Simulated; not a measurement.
**LaTl: a line through a two-coordinate scan**

Aim: follow the energy of LaTl (Pm-3m, No. 221; 2 atoms in the cell) along one coordinate, volume per atom, with the other held at c/a of the conventional cell = 1.518.

Program: an electronic-structure code. Level of theory: DFT PBEsol, scalar-relativistic, plane waves, PAW. These are calculated values, not measurements.

26 further runs of the same task are left out: 26 set aside as unsound or not needed.

### 1 The structure to begin with

The structure is cubic, space group Pm-3m (No. 221). Conventional cell: a = 3.920 Å, b = 3.920 Å, c = 3.920 Å, α = 90.00°, β = 90.00°, γ = 90.00°. La (site symmetry m-3m) is surrounded by 8 Tl at 3.39 Å. Tl (site symmetry m-3m) has 8 La at 3.39 Å as nearest neighbours.

Coordinates:

```cif
data_structure
_symmetry_space_group_name_H-M 'Pm-3m'
_symmetry_Int_Tables_number 221
_cell_length_a 3.9200
_cell_length_b 3.9200
_cell_length_c 3.9200
_cell_angle_alpha 90.000
_cell_angle_beta 90.000
_cell_angle_gamma 90.000
_cell_volume 60.24
loop_
_atom_site_label
_atom_site_type_symbol
_atom_site_symmetry_multiplicity
_atom_site_Wyckoff_symbol
_atom_site_fract_x
_atom_site_fract_y
_atom_site_fract_z
_atom_site_occupancy
La1 La 1 a 0.00000 0.00000 0.00000 1
Tl1 Tl 1 b 0.50000 0.50000 0.50000 1
```

This cell was relaxed beforehand with the same method: volume 30.12 Å³/atom, gap on the mesh none (metal).

### 2 Plan of the line

The energy is mapped over volume and the cell's shape.

- volume per atom: 7 values from 25.30 to 34.94 Å³
- c/a of the conventional cell: 9 values from 0.870 to 1.518

Nothing else is relaxed (symmetry fixes all fractional coordinates). Energies count from the relaxed crystal. Points are written as (first, second).

### 3 Grid point (25.30 Å³, 1.518)

File input.yaml:

```yaml
crystal:
  lattice:
    - [3.2185099857, 0.0, 0.0]
    - [0.0, 3.2185099857, 0.0]
    - [0.0, 0.0, 4.8847326053]
  atoms:
    - { symbol: La, position: [0.0, 0.0, 0.0] }
    - { symbol: Tl, position: [0.5, 0.5, 0.5] }
basis:
  ecutwfc: 420
kpoints:
  mp_grid: { grid: [12, 12, 12] }
hamiltonian:
  xc: pbesol
scf:
  occupations: { method: gaussian, width: 0.15 }
output:
  forces: true
  stress: true
  eigenvalues: true
```

The run is started by

```bash
> dft run input.yaml --threads 2 --pin off --max-ram 5120MiB --backend cpu --events-out ev --progress --plain --runs-dir out
```

What it wrote, cut to the lines that bear on the results:

```text
Warning: RAYON_NUM_THREADS=2 ignored (pool sized by the plan → 2); use --threads N
[...]
Pseudopotentials: kind: paw
Pseudopotential: La, paw, valence charge 11, recommended cutoff 420 eV (normal), La.paw
Pseudopotential: Tl, paw, valence charge 13, recommended cutoff 420 eV (normal), Tl.paw
Functional definition: PBEsol
[...]
Crystal: 2 atoms, lattice volume = 50.600 Å³
Basis set: ecut = 420 eV, 1009 PW (Γ), exchange–correlation on 48×48×72 points (8 copies of the dense FFT grid, shifted against one another)
Bands: 16, of which v1, the nominal top of the filled ones, is band 12 counted from 1 (11 counted from 0)
Symmetry: 16 space group operations
Space group: P4/mmm (ITA 123), of the structure as read, at distance tolerance 3.7e-5 Å
k-points: 196 of 1728
[...]
SCF iter   1: F=—  HF=-17457.650790 eV  |F-HF|=—  |Δ(HF+E_count)|=         —  Δρ=5.78e-3  dr2=3.07e-2  ethr=1.77e-3  ⟨swp⟩=4.2  Hψ=13301  notcnv=0
[...]
SCF iter   6: F=-17457.643913 eV  HF=-17457.643913 eV  |F-HF|=2.67e-8  |Δ(HF+E_count)|=   1.55e-7  Δρ=9.41e-6  dr2=6.94e-8  ethr=4.17e-10  ⟨swp⟩=6.6  Hψ=15353  notcnv=0
[...]
SCF converged after 6 iterations
Free energy (F): -17457.643913 eV
[...]
E sigma→0 (E₀):  -17457.635572 eV
Entropy (-TS):   -0.016682 eV (-8.341 meV/atom)
Fermi energy:    14.535646 eV
[...]
--- Forces (eV/Å), atoms counted from 1 ---
  atom   1  La    -0.00000000    -0.00000000     0.00000000
  atom   2  Tl     0.00000000    -0.00000000     0.00000000
[...]
--- Stress (GPa, compression-positive) ---
        9.457534       0.000000       0.000000
        0.000000       9.457534       0.000000
        0.000000       0.000000       5.262794
  P = ⅓ Tr σ = 8.0593 GPa (80.593 kbar)
--- Band table (eV; the first three rows and the last of 196) ---
  k-point 0: bands = ["-18.2503", "-2.1305", "-0.7227", "-0.7227", "2.4115", "2.6903", "3.1458", "3.1458", "3.3452", "5.4339", "13.5464", "13.5624", "14.9546", "16.2653", "16.7670", "16.7670"]
[...]
```

Wall time 4.8 s (2 threads of Arm Neoverse V1, shared host); peak memory 0.43 GiB.

On the map this point reads 119 meV/atom.

### 4 The run at (26.91 Å³, 1.518)

input.yaml, as its differences from that of step 3:

```diff
@@ -2,5 +2,5 @@
   lattice:
-    - [3.2185099857, 0.0, 0.0]
-    - [0.0, 3.2185099857, 0.0]
-    - [0.0, 0.0, 4.8847326053]
+    - [3.285219559, 0.0, 0.0]
+    - [0.0, 3.285219559, 0.0]
+    - [0.0, 0.0, 4.9859777247]
   atoms:
```

The run is started by

```bash
> dft run input.yaml --threads 2 --pin off --max-ram 5120MiB --backend cpu --events-out ev --progress --plain --runs-dir out
```

What it wrote, cut to the lines that bear on the results:

```text
Warning: RAYON_NUM_THREADS=2 ignored (pool sized by the plan → 2); use --threads N
[...]
[... 4 set-up lines as earlier in the session ...]
[...]
Crystal: 2 atoms, lattice volume = 53.812 Å³
Basis set: ecut = 420 eV, 1065 PW (Γ), exchange–correlation on 48×48×72 points (8 copies of the dense FFT grid, shifted against one another)
Bands: 16, of which v1, the nominal top of the filled ones, is band 12 counted from 1 (11 counted from 0)
[... 1 set-up line as earlier in the session ...]
Space group: P4/mmm (ITA 123), of the structure as read, at distance tolerance 3.8e-5 Å
k-points: 196 of 1728
[...]
SCF iter   1: F=—  HF=-17457.760525 eV  |F-HF|=—  |Δ(HF+E_count)|=         —  Δρ=4.69e-3  dr2=1.94e-2  ethr=1.77e-3  ⟨swp⟩=4.2  Hψ=13008  notcnv=0
[...]
SCF iter   6: F=-17457.756161 eV  HF=-17457.756161 eV  |F-HF|=1.98e-8  |Δ(HF+E_count)|=   6.37e-8  Δρ=7.95e-6  dr2=5.85e-8  ethr=4.17e-10  ⟨swp⟩=5.9  Hψ=14951  notcnv=0
[...]
SCF converged after 6 iterations
Free energy (F): -17457.756161 eV
[...]
E sigma→0 (E₀):  -17457.746567 eV
Entropy (-TS):   -0.019189 eV (-9.595 meV/atom)
Fermi energy:    13.515309 eV
[...]
--- Forces (eV/Å), atoms counted from 1 ---
  atom   1  La    -0.00000000    -0.00000000     0.00000000
  atom   2  Tl     0.00000000     0.00000000     0.00000000
[...]
--- Stress (GPa, compression-positive) ---
        5.030480       0.000000       0.000000
        0.000000       5.030480       0.000000
        0.000000       0.000000       0.111576
  P = ⅓ Tr σ = 3.3908 GPa (33.908 kbar)
--- Band table (eV; the first three rows and the last of 196) ---
  k-point 0: bands = ["-19.3291", "-3.1602", "-1.9705", "-1.9705", "1.5900", "1.8529", "2.2271", "2.2271", "2.3906", "4.6940", "12.5010", "12.6245", "13.8053", "15.1576", "15.5864", "15.5864"]
[...]
```

Wall time 5.2 s (2 threads of Arm Neoverse V1, shared host); peak memory 0.44 GiB.

On the map this point reads 63 meV/atom.

### 5 Changed: starting moments, spin_polarized true

File input.yaml:

```yaml
crystal:
  lattice:
    - [3.285219559, 0.0, 0.0]
    - [0.0, 3.285219559, 0.0]
    - [0.0, 0.0, 4.9859777247]
  atoms:
    - { symbol: La, position: [0.0, 0.0, 0.0], spin: 0.2 }
    - { symbol: Tl, position: [0.5, 0.5, 0.5], spin: 0.2 }
basis:
  ecutwfc: 420
kpoints:
  mp_grid: { grid: [12, 12, 12] }
hamiltonian:
  xc: pbesol
scf:
  occupations: { method: gaussian, width: 0.15 }
output:
  forces: true
  eigenvalues: true
  stress: true
magnetization:
  spin_polarized: true
```

The run is started by

```bash
> dft run input.yaml --threads 2 --pin off --max-ram 5120MiB --backend cpu --events-out ev --progress --plain --runs-dir out
```

What it wrote, cut to the lines that bear on the results:

```text
Warning: RAYON_NUM_THREADS=2 ignored (pool sized by the plan → 2); use --threads N
[...]
[... 4 set-up lines as earlier in the session ...]
[...]
Crystal: 2 atoms, lattice volume = 53.812 Å³
Basis set: ecut = 420 eV, 1065 PW (Γ), exchange–correlation on 48×48×72 points (8 copies of the dense FFT grid, shifted against one another)
Bands: 17, of which v1, the nominal top of the filled ones, is band 12 counted from 1 (11 counted from 0)
[... 2 set-up lines as earlier in the session ...]
Magnetic group: BNS 123.339 (UNI 999), of the structure as read, at distance tolerance 3.8e-5 Å
k-points: 196 of 1728
[...]
Starting moments: Σ|m| = 0.4 μB on 2 of 2 sites
[...]
WARN: the starting moments were not kept: the SCF closed with an absolute magnetisation of 1.3e-5 μB, where they sum to 0.4 μB in size (2 sites). That is at most 0.1 of that sum. Measured as dr2_m measures the in/out step, that magnetisation stands 2.5e-11 eV from none, at or under the [...]
SCF converged after 11 iterations
Magnetization: 0.0000 μB (12.0000 up, 12.0000 down)
Absolute magnetization: 0.0000 μB (∫|ρ↑−ρ↓|, with the PAW one-centre terms)
Spin contamination: 0.0000 ħ² per cell (⟨S²⟩ above its minimum at these occupations)
Per-site moments (μB) at R_I (Å): [(7.869115172464145e-6, 1.3551530680875001), (-4.420582646884711e-7, 1.3551530680875001)]
Free energy (F): -17457.756161 eV
[...]
E sigma→0 (E₀):  -17457.746566 eV
Entropy (-TS):   -0.019190 eV (-9.595 meV/atom)
Fermi energy:    13.515357 eV
[...]
--- Forces (eV/Å), atoms counted from 1 ---
  atom   1  La     0.00000000     0.00000000     0.00000000
  atom   2  Tl     0.00000000     0.00000000     0.00000000
[...]
--- Stress (GPa, compression-positive) ---
        5.030816       0.000000       0.000000
        0.000000       5.030816       0.000000
        0.000000       0.000000       0.111259
  P = ⅓ Tr σ = 3.3910 GPa (33.910 kbar)
--- Band table (eV; the first three rows and the last of 392) ---
  k-point 0 ↑: bands = ["-19.3291", "-3.1602", "-1.9704", "-1.9704", "1.5901", "1.8529", "2.2272", "2.2272", "2.3906", "4.6941", "12.5011", "12.6245", "13.8054", "15.1577", "15.5865", "15.5865", "15.7839"]
[...]
```

It took 18 s on 2 threads of Arm Neoverse V1, shared host; peak memory 0.57 GiB.

```
    run     ending  energy change  pressure (GPa)  gap (eV)  force (eV/Å)  cycles   time
 step 4  converged              0             3.4      0.00          0.00       6  5.2 s
variant  converged   0.0 meV/atom             3.4      0.00          0.00      11   18 s
```

With the changed spin polarisation the energy stays within 0.5 meV/atom: no moment survives, so both runs end on the same non-magnetic state.

### 6 Grid point (28.51 Å³, 1.518)

input.yaml, as its differences from that of step 4:

```diff
@@ -2,5 +2,5 @@
   lattice:
-    - [3.285219559, 0.0, 0.0]
-    - [0.0, 3.285219559, 0.0]
-    - [0.0, 0.0, 4.9859777247]
+    - [3.3493246672, 0.0, 0.0]
+    - [0.0, 3.3493246672, 0.0]
+    - [0.0, 0.0, 5.0832700473]
   atoms:
```

The run is started by

```bash
> dft run input.yaml --threads 2 --pin off --max-ram 5120MiB --backend cpu --events-out ev --progress --plain --runs-dir out
```

What it wrote, cut to the lines that bear on the results:

```text
[...]
SCF converged after 6 iterations
Free energy (F): -17457.788425 eV
[...]
E sigma→0 (E₀):  -17457.777717 eV
Entropy (-TS):   -0.021418 eV (-10.709 meV/atom)
Fermi energy:    12.606624 eV
[...]
--- Forces (eV/Å), atoms counted from 1 ---
  atom   1  La    -0.00000000    -0.00000000     0.00000000
  atom   2  Tl     0.00000000     0.00000000     0.00000000
[...]
--- Stress (GPa, compression-positive) ---
        1.765822       0.000000       0.000000
        0.000000       1.765822       0.000000
        0.000000       0.000000      -3.511910
  P = ⅓ Tr σ = 0.0066 GPa (0.066 kbar)
--- Band table (eV; the first three rows and the last of 196) ---
  k-point 0: bands = ["-20.3076", "-4.0973", "-3.0841", "-3.0841", "0.8448", "1.0912", "1.4015", "1.4015", "1.5353", "4.0461", "11.5756", "11.7900", "12.7963", "14.1604", "14.5301", "14.5301"]
[...]
```

It took 5.3 s on 2 threads of Arm Neoverse V1, shared host; peak memory 0.45 GiB.

On the map this point reads 47 meV/atom.

[end of part 1 of 2]
